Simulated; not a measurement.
# Mo4W: one candidate of a structure search, part 2 of 4

The task: take a trial cell of Mo4W to zero force and stress.

DFT PBE, scalar-relativistic, plane waves, PAW.

**4. Spin check on a coarse mesh**

Input file input.yaml:

```yaml
crystal:
  lattice:
    - [1.4963500702, 0.8639181158, 10.4587199053]
    - [-1.4963500702, 0.8639181158, 10.4587199053]
    - [0.0, -1.7278362317, 10.4587199053]
  atoms:
    - { symbol: Mo, position: [0.0996244129, 0.0996244129, 0.0996244129], spin: 1.0 }
    - { symbol: Mo, position: [0.6998176805, 0.6998176805, 0.6998176805], spin: 1.0 }
    - { symbol: Mo, position: [0.3001823195, 0.3001823195, 0.3001823195], spin: 1.0 }
    - { symbol: Mo, position: [0.9003755871, 0.9003755871, 0.9003755871], spin: 1.0 }
    - { symbol: W, position: [0.5, 0.5, 0.5] }
basis:
  ecutwfc: 420
kpoints:
  mp_grid: { grid: [6, 6, 6] }
hamiltonian:
  xc: pbe
scf:
  occupations: { method: gaussian, width: 0.1 }
  lower_state_search: "off"
output:
  forces: true
  stress: true
  eigenvalues: true
  populations: true
magnetization:
  spin_polarized: true
```

Started as:

```console
$ dft run input.yaml --threads 1 --pin off --max-ram 2560MiB --backend cpu --events-out ev --progress --plain --runs-dir out
```

Log, cut to the lines that bear on the results:

```text
[...]
SCF converged after 16 iterations
Magnetization: 0.0000 μB (35.0000 up, 35.0000 down)
Absolute magnetization: 0.0000 μB (∫|ρ↑−ρ↓|, with the PAW one-centre terms)
Spin contamination: 0.0000 ħ² per cell (⟨S²⟩ above its minimum at these occupations)
[...]
        0.000000      -0.092530      -0.000000
        0.000000      -0.000000       0.232749
  P = ⅓ Tr σ = 0.0159 GPa (0.159 kbar)
--- Band table (eV; the first three rows and the last of 64) ---
[...]
--- Löwdin populations: 5 sites ---
  site symbol       q [e]    m [muB]
     0     Mo     13.9929     0.0000
     1     Mo     13.9465    -0.0000
     2     Mo     13.9465    -0.0000
     3     Mo     13.9929     0.0000
     4      W     13.7360     0.0000
  spilling = 0.005503 (of n_electrons = 70.000000)
```

Run time: 18 s. Hardware: 1 thread of Intel Xeon Platinum 8375C at 2.90GHz (Ice Lake), shared host; peak memory 0.52 GiB.

Per atom:

```csv
atom,Löwdin electrons
Mo1,13.99
Mo2,13.95
Mo3,13.95
Mo4,13.99
W5,13.74
```

The Löwdin counts miss 0.39 of the 70 electrons, which the atomic orbitals do not span, so they are no charges.

The same cell is solved with trial moments on Mo. The largest site moment that stays is 0.00 μB and the cell's total 0.00 μB. The workflow keeps spin only above 0.25 μB on a site, so the next run goes without spin.

[end of part 2 of 4]
